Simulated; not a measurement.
# Be2Cr: a trial structure relaxed, part 2 of 2

Aim: relax Be2Cr from this start, fluorite type (Fm-3m, No. 225), and see where it ends.

DFT r2SCAN, scalar-relativistic, plane waves, PAW. The steps go on from the part before.

## (4) Full relaxation (candidate A)

Input file input.yaml:

```yaml
crystal:
  lattice:
    - [0.0, 2.6971648294, 2.6971648294]
    - [2.6971648294, 0.0, 2.6971648294]
    - [2.6971648294, 2.6971648294, 0.0]
  atoms:
    - { symbol: Be, position: [0.25, 0.25, 0.25] }
    - { symbol: Be, position: [0.75, 0.75, 0.75] }
    - { symbol: Cr, position: [0.0, 0.0, 0.0], spin: 3.09 }
basis:
  ecutwfc: 500
kpoints:
  mp_grid: { grid: [14, 14, 14] }
hamiltonian:
  xc: r2scan
scf:
  occupations: { method: gaussian, width: 0.1 }
output:
  forces: true
  stress: true
  eigenvalues: true
  populations: true
magnetization:
  spin_polarized: true
relax:
  adjacent_minimum: "off"
  f_tol: 0.01
  max_steps: 80
  cell: { stress_tol: 0.05 }
```

Launch:

```sh
$ dft run input.yaml --threads 1 --pin off --max-ram 2560MiB --backend cpu --events-out ev --progress --plain --runs-dir out
```

The program printed, cut to the lines that bear on the results:

```text
Warning: RAYON_NUM_THREADS=1 ignored (pool sized by the plan → 1); use --threads N
[...]
Pseudopotentials: kind: paw
Pseudopotential: Be, paw, valence charge 2, recommended cutoff 500 eV (meta_gga), Be.paw
Pseudopotential: Cr, paw, valence charge 14, recommended cutoff 500 eV (meta_gga), Cr.paw
Functional definition: r2SCAN
[...]
Crystal: 3 atoms, lattice volume = 39.242 Å³
Basis set: ecut = 500 eV, 965 PW (Γ), exchange–correlation on 120×120×120 points (64 copies of the dense FFT grid, shifted against one another)
Bands: 15, of which v1, the nominal top of the filled ones, is band 9 counted from 1 (8 counted from 0)
Symmetry: 48 space group operations
Space group: Fm-3m (ITA 225), of the structure as read, at distance tolerance 3.4e-5 Å
Magnetic group: BNS 225.116 (UNI 1618), of the structure as read, at distance tolerance 3.4e-5 Å
k-points: 104 of 2744
[...]
Starting moments: Σ|m| = 3.09 μB on 1 of 3 sites
[...]
--- Relaxed structure (2 steps of the walk, 2 accepted, 1 SCFs on fresh bases) ---
  F+E_penalty+E_count = -3566.32189531 eV   max|allowed force component| = 4.587e-17 eV/Å   (the final SCF, on the basis selected at the relaxed cell)
  cell:  # Å, volume = 39.2694 Å³
    - [2.6750703172701844e-34, 2.6977886412639607, 2.6977886412639607]
    - [2.6977886412639607, 4.331066227961251e-34, 2.6977886412639607]
    - [2.6977886412639607, 2.6977886412639607, 2.1655331139806256e-34]
  atoms:
    - { symbol: Be, position: [0.25, 0.25, 0.25] }
    - { symbol: Be, position: [0.7500000000000001, 0.7500000000000001, 0.7500000000000001] }
    - { symbol: Cr, position: [-6.337877420130559e-36, 6.244901223258229e-36, 2.3399009546203285e-36] }
--- Löwdin populations: 3 sites ---
  site symbol       q [e]    m [muB]
     0     Be      1.1375    -0.0814
     1     Be      1.1375    -0.0814
     2     Cr     14.7649     3.4838
  spilling = 0.053344 (of n_electrons = 18.000000)
```

Run time: 70 s. Hardware: 1 thread of Arm Neoverse V1, shared host; peak memory 0.56 GiB.

Relaxation path:

| step | E - E(step 1) (eV/cell) | largest force component (eV/Å) | pressure (GPa) | volume (Å³) |
| --- | --- | --- | --- | --- |
| 1 | 0.0000 | 0.0000 | 0.08 | 39.24 |
| 2 | 0.0000 | 0.0000 | 0.04 | 39.27 |
| 3 | 0.0000 | 0.0000 | 0.04 | 39.27 |

Step 1 is the start. Step 3 repeats the geometry before it on a plane-wave basis chosen anew for that cell, so its energy need not be comparable with the rows above.

Lengths and angles in the start's conventional setting:

|  | before | after | change |
| --- | --- | --- | --- |
| a (Å) | 5.394 | 5.396 | 0.0 % |
| b (Å) | 5.394 | 5.396 | 0.0 % |
| c (Å) | 5.394 | 5.396 | 0.0 % |
| volume (Å³/atom) | 13.08 | 13.09 | +0.1 % |
| shortest distance (Å) | 2.336 | 2.336 | 0.0 % |
| space group (0.01 Å) | Fm-3m | Fm-3m | same |

Forces and stress were held to the start's 48 operations: a distortion of lower symmetry was not tested.

By site:

| atom | moment in the atom's sphere (μB) | Löwdin electrons |
| --- | --- | --- |
| Be1 | -0.03 | 1.14 |
| Be2 | -0.03 | 1.14 |
| Cr3 | 2.81 | 14.76 |

The Löwdin counts miss 0.96 of the 18 electrons, which the atomic orbitals do not span, so they are no charges.

## (5) Variant: ecutrho_ratio 9, xc revpbe, ecutwfc left out

Input file input.yaml:

```yaml
crystal:
  lattice:
    - [0.0, 2.6977886413, 2.6977886413]
    - [2.6977886413, 0.0, 2.6977886413]
    - [2.6977886413, 2.6977886413, 0.0]
  atoms:
    - { symbol: Be, position: [0.25, 0.25, 0.25] }
    - { symbol: Be, position: [0.75, 0.75, 0.75] }
    - { symbol: Cr, position: [0.0, 0.0, 0.0], spin: 3.09 }
basis:
  ecutrho_ratio: 9
kpoints:
  mp_grid: { grid: [14, 14, 14] }
hamiltonian:
  xc: revpbe
scf:
  occupations: { method: gaussian, width: 0.1 }
output:
  forces: true
  eigenvalues: true
  stress: true
magnetization:
  spin_polarized: true
```

Launch:

```sh
$ dft run input.yaml --threads 1 --pin off --max-ram 2560MiB --backend cpu --events-out ev --progress --plain --runs-dir out
```

The program printed:

```text
Warning: RAYON_NUM_THREADS=1 ignored (pool sized by the plan → 1); use --threads N
[... 2 set-up lines as earlier in the session ...]
Pseudopotential: Be, paw, valence charge 2, recommended cutoff 420 eV (normal), Be.paw
Pseudopotential: Cr, paw, valence charge 14, recommended cutoff 420 eV (normal), Cr.paw
Functional definition: revPBE
  parameter kappa = 1.245
  parameter beta = 0.06672455060314922
  exchange = pbe_x(kappa = kappa, mu = beta*pi^2/3)
  correlation = pbe_c(beta = beta)
Crystal: 3 atoms, lattice volume = 39.269 Å³
Basis set: ecut = 420 eV, 749 PW (Γ), exchange–correlation on 80×80×80 points (8 copies of the dense FFT grid, shifted against one another)
Bands: 15, of which v1, the nominal top of the filled ones, is band 9 counted from 1 (8 counted from 0)
[... 2 set-up lines as earlier in the session ...]
Magnetic group: BNS 225.116 (UNI 1618), of the structure as read, at distance tolerance 3.4e-5 Å
k-points: 104 of 2744
[... 3 set-up lines as earlier in the session ...]
PAW frozen core: Be, regenerated for the run's functional, and the local potential with it (the file was generated under x = pbe(κ = 0.804, μ = 0.2195149727645171), c = pbe(β = 0.06672455060314922))
PAW frozen core: Cr, regenerated for the run's functional, and the local potential with it (the file was generated under x = pbe(κ = 0.804, μ = 0.2195149727645171), c = pbe(β = 0.06672455060314922))
PAW one-centre angular grid: Be, 110 points (default); XC on 64 Gauss nodes
PAW one-centre angular grid: Cr, 590 points (default); XC on 64 Gauss nodes
[... 1 set-up line as earlier in the session ...]
Starting moments: Σ|m| = 3.09 μB on 1 of 3 sites
[... 1 set-up line as earlier in the session ...]
Functional: x = revpbe(κ = 1.245, μ = 0.2195149727645171), c = pbe(β = 0.06672455060314922)
SCF iter   1: F=—  HF=-3566.652009 eV  |F-HF|=—  |Δ(HF+E_count)|=         —  Δρ=1.42e-1 (↑1.42e-1 ↓2.76e-2)  dr2=1.05e1  dr2_m=1.75e0  M=1.382 μB ∫|m|=1.499 μB  β_m=0.30  ethr=3.10e-3  ⟨swp⟩=5.0  Hψ=15960  notcnv=0
Mixer restart at iter 1: flushing history
preconditioner: auto → Kerker (q_TF=auto, 2.396 Å⁻¹)  [metal: Δε(μ)=0.003 eV  Ē_g=6.211 eV  σ=0.100 eV  W_gap=0.02  n_scr=14 (ndim 8)  ℏωp=18.7 eV  f_vac=0.000  D(μ)=4.22/eV (n_scr^D=58)]
spin=Collinear: Kerker preconditioning applied to the charge; magnetization (m = ρ↑ − ρ↓) channel mixes plain (no charge-response kernel on spin).
SCF iter   2: F=—  HF=-3565.165316 eV  |F-HF|=—  |Δ(HF+E_count)|=    1.49e0  Δρ=3.94e-2 (↑3.94e-2 ↓1.64e-2)  dr2=1.29e0  dr2_m=1.30e-1  M=1.935 μB ∫|m|=2.038 μB  β_m=0.36  ethr=3.10e-3  ⟨swp⟩=2.0  Hψ=7517  notcnv=0  defer=263
SCF iter   3: F=—  HF=-3564.853017 eV  |F-HF|=—  |Δ(HF+E_count)|=   3.12e-1  Δρ=1.91e-2 (↑1.91e-2 ↓1.40e-2)  dr2=8.22e-2  dr2_m=6.46e-2  M=2.332 μB ∫|m|=2.487 μB  β_m=0.68  ethr=3.10e-3  ⟨swp⟩=2.2  Hψ=5214  notcnv=0  defer=260
SCF iter   4: F=—  HF=-3564.891225 eV  |F-HF|=—  |Δ(HF+E_count)|=   3.82e-2  Δρ=1.66e-2 (↑1.66e-2 ↓4.01e-3)  dr2=7.28e-2  dr2_m=2.87e-2  M=2.478 μB ∫|m|=2.710 μB  β_m=0.82  ethr=4.57e-4  ⟨swp⟩=2.0  Hψ=6214  notcnv=0  defer=262
SCF iter   5: F=—  HF=-3564.930976 eV  |F-HF|=—  |Δ(HF+E_count)|=   3.98e-2  Δρ=4.32e-3 (↑4.32e-3 ↓1.65e-3)  dr2=1.47e-2  dr2_m=9.48e-4  M=2.447 μB ∫|m|=2.712 μB  β_m=0.91  ethr=4.05e-4  ⟨swp⟩=2.6  Hψ=5811  notcnv=0  defer=261
SCF iter   6: F=—  HF=-3564.934571 eV  |F-HF|=—  |Δ(HF+E_count)|=   3.59e-3  Δρ=3.81e-4 (↑3.81e-4 ↓3.23e-4)  dr2=2.16e-4  dr2_m=1.11e-5  M=2.409 μB ∫|m|=2.684 μB  β_m=0.95  ethr=8.16e-5  ⟨swp⟩=2.1  Hψ=5166  notcnv=0  defer=260
SCF iter   7: F=—  HF=-3564.934601 eV  |F-HF|=—  |Δ(HF+E_count)|=   3.01e-5  Δρ=3.05e-4 (↑3.05e-4 ↓1.36e-4)  dr2=3.52e-5  dr2_m=1.33e-5  M=2.404 μB ∫|m|=2.682 μB  β_m=0.98  ethr=1.20e-6  ⟨swp⟩=2.3  Hψ=4242  notcnv=0  defer=260
SCF iter   8: F=—  HF=-3564.934610 eV  |F-HF|=—  |Δ(HF+E_count)|=   9.19e-6  Δρ=1.28e-4 (↑1.28e-4 ↓3.76e-5)  dr2=5.72e-6  dr2_m=2.17e-6  M=2.403 μB ∫|m|=2.681 μB  β_m=0.99  ethr=1.96e-7  ⟨swp⟩=2.6  Hψ=4021  notcnv=0  defer=260
SCF iter   9: F=—  HF=-3564.934612 eV  |F-HF|=—  |Δ(HF+E_count)|=   1.49e-6  Δρ=7.01e-6 (↑7.01e-6 ↓4.04e-6)  dr2=1.05e-8  dr2_m=8.62e-9  M=2.404 μB ∫|m|=2.682 μB  β_m=0.99  ethr=3.18e-8  ⟨swp⟩=2.1  Hψ=4182  notcnv=0  defer=260
SCF iter  10: F=-3564.934612 eV  HF=-3564.934612 eV  |F-HF|=1.61e-9  |Δ(HF+E_count)|=   1.69e-8  Δρ=2.01e-6 (↑1.16e-6 ↓2.01e-6)  dr2=2.14e-9  dr2_m=2.94e-10  M=2.404 μB ∫|m|=2.682 μB  ethr=5.84e-11  ⟨swp⟩=4.8  Hψ=12370  notcnv=0
SCF 1 converged in 10 iterations: F = -3564.934612 eV  dr2 = 2.14e-9
SCF converged after 10 iterations
Magnetization: 2.4039 μB (10.2019 up, 7.7981 down)
Absolute magnetization: 2.6817 μB (∫|ρ↑−ρ↓|, with the PAW one-centre terms)
Spin contamination: 0.1258 ħ² per cell (⟨S²⟩ above its minimum at these occupations)
Per-site moments (μB) at R_I (Å): [(-0.03059145648678497, 0.9637458176803482), (-0.030591456486785018, 0.9637458176803481), (2.206472232810398, 0.9637458176803481)]
Free energy (F): -3564.934612 eV
Harris-Foulkes:  -3564.934612 eV  (|F-HF|=1.61e-9)
Internal energy: -3564.922942 eV  (E = F + TS)
E sigma→0 (E₀):  -3564.928777 eV
Entropy (-TS):   -0.011670 eV (-3.890 meV/atom)
Fermi energy:    7.374307 eV
--- Per-component energies (eV) ---
  E_band       = -280.785787
  E_kinetic    = 377.563303
  E_local      = -2026.806470  (includes V_loc(G=0)·N_el)
  E_nonlocal   = 92.693662
  E_hartree    = 868.531725
  E_xc         = -174.859099
  E_vxc        = -213.569166  (∫ρ·V_xc dr)
  E_paw        = -1322.439744  (= ΣΔE_a)
  E_vpaw       = -247.733199  (= ΣTr[D̂ρ^β])
  E_aug_tail   = -0.000026  (compensation charges beyond the density's cutoff)
  E_ewald      = -1379.558024
  E_core_change = -0.048270  (= ΣΔE_core)
  E_smearing   = -0.011670  (= −TS)
  E_closure    = 0.000000  (closes the sum)
  Σ components = -3564.934612   (vs F -3564.934612, Δ=0.00e0)
--- Forces (eV/Å), atoms counted from 1 ---
  atom   1  Be    -0.00000000     0.00000000     0.00000000
  atom   2  Be    -0.00000000    -0.00000000    -0.00000000
  atom   3  Cr    -0.00000000     0.00000000    -0.00000000
  max |Σ_I F_I| component: 1.39e-17 eV/Å
--- Stress (GPa, compression-positive) ---
       -2.706614       0.000000       0.000000
        0.000000      -2.706614       0.000000
       -0.000000      -0.000000      -2.706614
  P = ⅓ Tr σ = -2.7066 GPa (-27.066 kbar)
--- Band table (eV; the first three rows and the last of 208) ---
  k-point 0 ↑: bands = ["-64.4995", "-35.8335", "-35.8335", "-35.8335", "-0.0136", "5.3447", "5.3447", "5.3447", "6.8736", "6.8736", "14.0810", "14.0810", "14.0810", "15.2975", "15.2975"]
  k-point 1 ↑: bands = ["-64.4994", "-35.8341", "-35.8336", "-35.8336", "0.0583", "5.3146", "5.3747", "5.3747", "6.8585", "6.8585", "13.1447", "13.7955", "13.7955", "15.3283", "15.3283"]
  k-point 2 ↑: bands = ["-64.4993", "-35.8357", "-35.8339", "-35.8339", "0.2725", "5.2240", "5.4567", "5.4567", "6.8249", "6.8249", "11.7238", "13.2296", "13.2296", "15.1592", "15.1592"]
  k-point 103 ↓: bands = ["-62.0617", "-33.4289", "-33.4274", "-33.4249", "4.9548", "5.0767", "5.3190", "5.7593", "8.5589", "8.7780", "8.9326", "9.7586", "10.7121", "15.4553", "16.2252"]
```

It took 11 s on 1 thread of Arm Neoverse V1, shared host; peak memory 0.45 GiB.

| run | ending | energy change | pressure (GPa) | gap (eV) | abs. moment (μB) | force (eV/Å) | cycles | time |
| --- | --- | --- | --- | --- | --- | --- | --- | --- |
| step 4 | converged | - | 0.0 | 0.00 | 3.45 | 0.00 | - | 70 s |
| variant | converged | not comparable | -2.7 | 0.00 | 2.68 | 0.00 | 10 | 11 s |

Total energies don't compare across a change of functional; the pressure goes from 0.0 to -2.7 GPa and the absolute moment goes from 3.45 to 2.68 μB. The numerical grids and cutoff changed too.

## (6) Results

The summary covers parts 1 to 2.

Formation energies count from the elements, computed with the same settings in runs not shown here.

Rows marked E are candidates relaxed earlier by the same steps.

| candidate | start | space group at the end | atoms | volume (Å³/atom) | energy above the lowest (meV/atom) | gap on the mesh (eV) | formation energy (eV/atom) | largest moment (μB) |
| --- | --- | --- | --- | --- | --- | --- | --- | --- |
| E1 | cubic Laves (C15) type (Fd-3m, No. 227) | Fd-3m | 6 | 8.68 | 0.0 | 0.00 | -0.140 | 0.00 |
| A | fluorite type (Fm-3m, No. 225) | Fm-3m | 3 | 13.09 | 1164.5 | 0.00 | +1.024 | 2.81 |

The lowest is E1, in Fd-3m; A follows 1165 meV/atom higher. The ranking holds among these candidates alone. With -0.14 eV/atom the lowest lies under the elements, which doesn't yet make it stable against other compounds of them. The magnetic state reached may not be the lowest one.
